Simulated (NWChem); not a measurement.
**One shape, several levels: C2H4F2Si (SMILES C=C[SiH](F)F)**

Aim: a comparison of 3 runs (HF/STO-3G, HF/3-21G, B3LYP/6-31G*) of C2H4F2Si. 

The results are computed with NWChem 7.3.0.

**1. The molecule**

C2H4F2Si has 9 atoms, charge 0, and is taken as a singlet. SMILES: `C=C[SiH](F)F`. The shape is that of a PBE0-D4/def2-TZVP optimisation. This is one conformer, not always the lowest.

Bond lengths: C1–C2 1.331 Å, C2–Si3 1.838 Å, Si3–F4 1.590 Å, Si3–F5 1.589 Å, C1–H6 1.086 Å, C1–H7 1.086 Å, C2–H8 1.089 Å, Si3–H9 1.476 Å. Some angles: C1–C2–Si3 122.2°, C2–Si3–F4 108.6°, C2–Si3–F5 110.2°, F4–Si3–F5 107.5°, C1–C2–H8 118.7°, Si3–C2–H8 119.1°, C2–C1–H6 121.7°, C2–C1–H7 122.1°, C2–Si3–H9 115.1°, F4–Si3–H9 108.1°.

**2. Energy and gradient at HF/STO-3G (run 1)**

File c2h4f2si.nw:

```
START c2h4f2si
memory stack 880 mb heap 220 mb global 1100 mb

GEOMETRY noautosym nocenter noautoz
   C      0.749000    -0.695600    -1.161100
   C     -0.227800    -0.669000    -0.257400
   Si    -0.411000     0.706500     0.947200
   F      0.673100     1.820600     0.615300
   F     -1.845400     1.375700     0.802700
   H      1.478600     0.105100    -1.235300
   H      0.859800    -1.513700    -1.867000
   H     -0.932900    -1.497900    -0.225400
   H     -0.254700     0.322100     2.363700
END

BASIS spherical bse
   * library STO-3G
END

SCF
   thresh 1e-08
   maxiter 80
   print low
END

TASK scf gradient
```

Run with:

```bash
nwchem c2h4f2si.nw > c2h4f2si.out
```

The log of the run:

```text
[...]
  functions       =    33
[...]
  wavefunction    = RHF
[...]
         Total SCF energy =   -558.820208056717
      One-electron energy =  -1243.048756523646
      Two-electron energy =    451.635660944586
 Nuclear repulsion energy =    232.592887522343
        Time for solution =      1.8s
[...]
                         RHF ENERGY GRADIENTS
    atom               coordinates                        gradient
                 x          y          z           x          y          z
   1 C       1.415405  -1.314493  -2.194161    0.027176   0.001479  -0.022541
   2 C      -0.430480  -1.264227  -0.486415   -0.023079   0.007225   0.020352
   3 Si     -0.776677   1.335091   1.789948   -0.004263   0.018350  -0.033771
   4 F       1.271975   3.440435   1.162748   -0.009505  -0.011712   0.004271
   5 F      -3.487300   2.599696   1.516883    0.013759  -0.008090   0.003122
   6 H       2.794149   0.198610  -2.334379    0.000068   0.002277   0.001199
   7 H       1.624786  -2.860478  -3.528118   -0.001555  -0.002995  -0.000506
   8 H      -1.762925  -2.830621  -0.425944   -0.004202  -0.004269   0.000911
   9 H      -0.481313   0.608681   4.466745    0.001601  -0.002266   0.026964
 Task  times  cpu:        2.2s     wall:        2.2s
[...]
```

Run time: 2.7 s. Hardware: 1 thread of AMD EPYC 9R45 (Zen 5), shared host; peak memory 0.1 GiB.

**3. Energy and forces at HF/3-21G (run 2)**

File work.nw:

```
START work
TITLE "C2H4F2Si"
memory 2200 mb

GEOMETRY units angstrom noautosym nocenter noautoz
   C     0.749000   -0.695600   -1.161100
   C    -0.227800   -0.669000   -0.257400
   Si   -0.411000    0.706500    0.947200
   F     0.673100    1.820600    0.615300
   F    -1.845400    1.375700    0.802700
   H     1.478600    0.105100   -1.235300
   H     0.859800   -1.513700   -1.867000
   H    -0.932900   -1.497900   -0.225400
   H    -0.254700    0.322100    2.363700
END

BASIS spherical bse
   * library 3-21G
END

SCF
   singlet
   rhf
   thresh 1e-08
   maxiter 80
   print medium
END

TASK scf gradient
```

Run with:

```bash
nwchem work.nw > work.out
```

The log of the run:

```text
[...]
  functions       =    57
[...]
  wavefunction    = RHF
[...]
         Total SCF energy =   -562.953770749134
      One-electron energy =  -1243.205269250709
      Two-electron energy =    447.658610979233
 Nuclear repulsion energy =    232.592887522343
        Time for solution =      1.8s
[...]
                         RHF ENERGY GRADIENTS
    atom               coordinates                        gradient
                 x          y          z           x          y          z
   1 C       1.415405  -1.314493  -2.194161    0.002719   0.000390  -0.001521
   2 C      -0.430480  -1.264227  -0.486415   -0.006816   0.015229   0.013993
   3 Si     -0.776677   1.335091   1.789948   -0.003290   0.025417  -0.021294
   4 F       1.271975   3.440435   1.162748   -0.016281  -0.019124   0.007906
   5 F      -3.487300   2.599696   1.516883    0.022310  -0.014498   0.003083
   6 H       2.794149   0.198610  -2.334379    0.005823   0.005851  -0.000656
   7 H       1.624786  -2.860478  -3.528118    0.000582  -0.007020  -0.005850
   8 H      -1.762925  -2.830621  -0.425944   -0.005270  -0.006821   0.000216
   9 H      -0.481313   0.608681   4.466745    0.000222   0.000577   0.004124
[...]
```

Run time: 2.9 s. Hardware: 1 thread of AMD EPYC 9R45 (Zen 5), shared host; peak memory 0.098 GiB.

**4. Energy and gradient at B3LYP/6-31G(d) (Cartesian functions) (run 3)**

File c2h4f2si.xyz:

```xyz
9
C2H4F2Si
C      0.749000    -0.695600    -1.161100
C     -0.227800    -0.669000    -0.257400
Si    -0.411000     0.706500     0.947200
F      0.673100     1.820600     0.615300
F     -1.845400     1.375700     0.802700
H      1.478600     0.105100    -1.235300
H      0.859800    -1.513700    -1.867000
H     -0.932900    -1.497900    -0.225400
H     -0.254700     0.322100     2.363700
```

File run.py:

```python
from ase.io import read
from ase.calculators.nwchem import NWChem

system = read('c2h4f2si.xyz')

calc = NWChem(
    label='c2h4f2si',
    theory='dft',
    memory='2200 mb',
    basis='6-31G*',
    dft={'xc': 'b3lyp', 'mult': '1', 'grid': 'xfine', 'convergence': 'energy 1e-08', 'iterations': '100', 'mulliken': None, 'print': 'low'},
)
system.calc = calc

forces = system.get_forces()
e = system.get_potential_energy()
print(f"E = {e:.6f} eV")
print("forces (eV/A):")
for s, f in zip(system.symbols, forces):
    print(f"{s:2s} {f[0]:10.5f} {f[1]:10.5f} {f[2]:10.5f}")
```

Run with:

```bash
export ASE_NWCHEM_COMMAND="nwchem PREFIX.nwi > PREFIX.nwo"
python run.py
```

The log of the run:

```text
E = -15453.305706 eV
forces (eV/A):
C     0.28390   -0.00946   -0.27562
C    -0.30138   -0.09199    0.25156
Si    0.08896   -0.43662    0.31414
F     0.46984    0.42110   -0.16913
F    -0.60693    0.26400   -0.07225
H     0.06304    0.04890   -0.03003
H     0.05209   -0.04911   -0.07965
H    -0.06237   -0.08202   -0.00740
H     0.01280   -0.06484    0.06839
```

The calculator wrote c2h4f2si.nwi:

```
title "c2h4f2si"

permanent_dir c2h4f2si

scratch_dir c2h4f2si

start c2h4f2si

geometry units angstrom nocenter noautosym noautoz
  C  7.4900000000000000e-01 -6.9560000000000000e-01 -1.1611000000000000e+00
  C  -2.2780000000000000e-01 -6.6900000000000004e-01 -2.5740000000000002e-01
  Si -4.1099999999999998e-01 7.0650000000000002e-01 9.4720000000000004e-01
  F  6.7310000000000003e-01 1.8206000000000000e+00 6.1529999999999996e-01
  F  -1.8453999999999999e+00 1.3756999999999999e+00 8.0269999999999997e-01
  H  1.4785999999999999e+00 1.0510000000000000e-01 -1.2353000000000001e+00
  H  8.5980000000000001e-01 -1.5137000000000000e+00 -1.8670000000000000e+00
  H  -9.3289999999999995e-01 -1.4979000000000000e+00 -2.2539999999999999e-01
  H  -2.5469999999999998e-01 3.2210000000000000e-01 2.3637000000000001e+00
end

memory 2200 mb

basis noprint
   * library 6-31G*
end

dft
  xc b3lyp
  mult 1
  grid xfine
  convergence energy 1e-08
  iterations 100
  mulliken
  print low
end

task dft gradient
```

c2h4f2si.nwo:

```text
Northwest Computational Chemistry Package (NWChem) 7.3.0
             --------------------------------------------------------

           Job information
           ---------------

    nwchem branch   = 7.3.0
    use scalapack   = T
    input           = c2h4f2si.nwi
    prefix          = c2h4f2si.
    data base       = c2h4f2si/c2h4f2si.db
    status          = startup
    nproc           =        1

           Memory information
           ------------------

[... 5 lines left out ...]
    hardfail = no
[... 39 lines left out ...]
            Nuclear Dipole moment (a.u.)
[... 89 lines left out ...]
         Total DFT energy =     -567.898514707713
[... 1 line left out ...]
           Coulomb energy =      501.671438964034
[... 1 line left out ...]
 Nuclear repulsion energy =      232.592887522343
[... 29 lines left out ...]
                         DFT ENERGY GRADIENTS

    atom               coordinates                        gradient
                 x          y          z           x          y          z
   1 C       1.415405  -1.314493  -2.194161   -0.005521   0.000184   0.005360
   2 C      -0.430480  -1.264227  -0.486415    0.005861   0.001789  -0.004892
   3 Si     -0.776677   1.335091   1.789948   -0.001730   0.008491  -0.006109
[... 5 lines of this table left out ...]
   9 H      -0.481313   0.608681   4.466745   -0.000249   0.001261  -0.001330

 Task  times  cpu:       31.8s     wall:       31.8s
 Total times  cpu:       31.8s     wall:       31.8s
```

Run time: 33 s. Hardware: 1 thread of AMD EPYC 9R45 (Zen 5), shared host; peak memory 0.15 GiB.

**5. The series**

```
run                               level  Cartesian functions  iteration cap  energy (Eh)  largest force (eV/Å)  wall time
  1                           HF/STO-3G                   no             80  -558.820208                 1.988      2.7 s
  2                            HF/3-21G                   no             80  -562.953771                 1.713      2.9 s
  3  B3LYP/6-31G* (Cartesian functions)                  yes            100  -567.898515                 0.666       33 s
```

**6. Outcome**

| quantity | value |
| --- | --- |
| run 3: total energy | -567.89851 Eh |
| run 3: largest force on an atom | 0.666 eV/Å |

**Reading.** In run 1 the basis is minimal, so the values are rough. All runs together took 39 s, the longest 33 s.
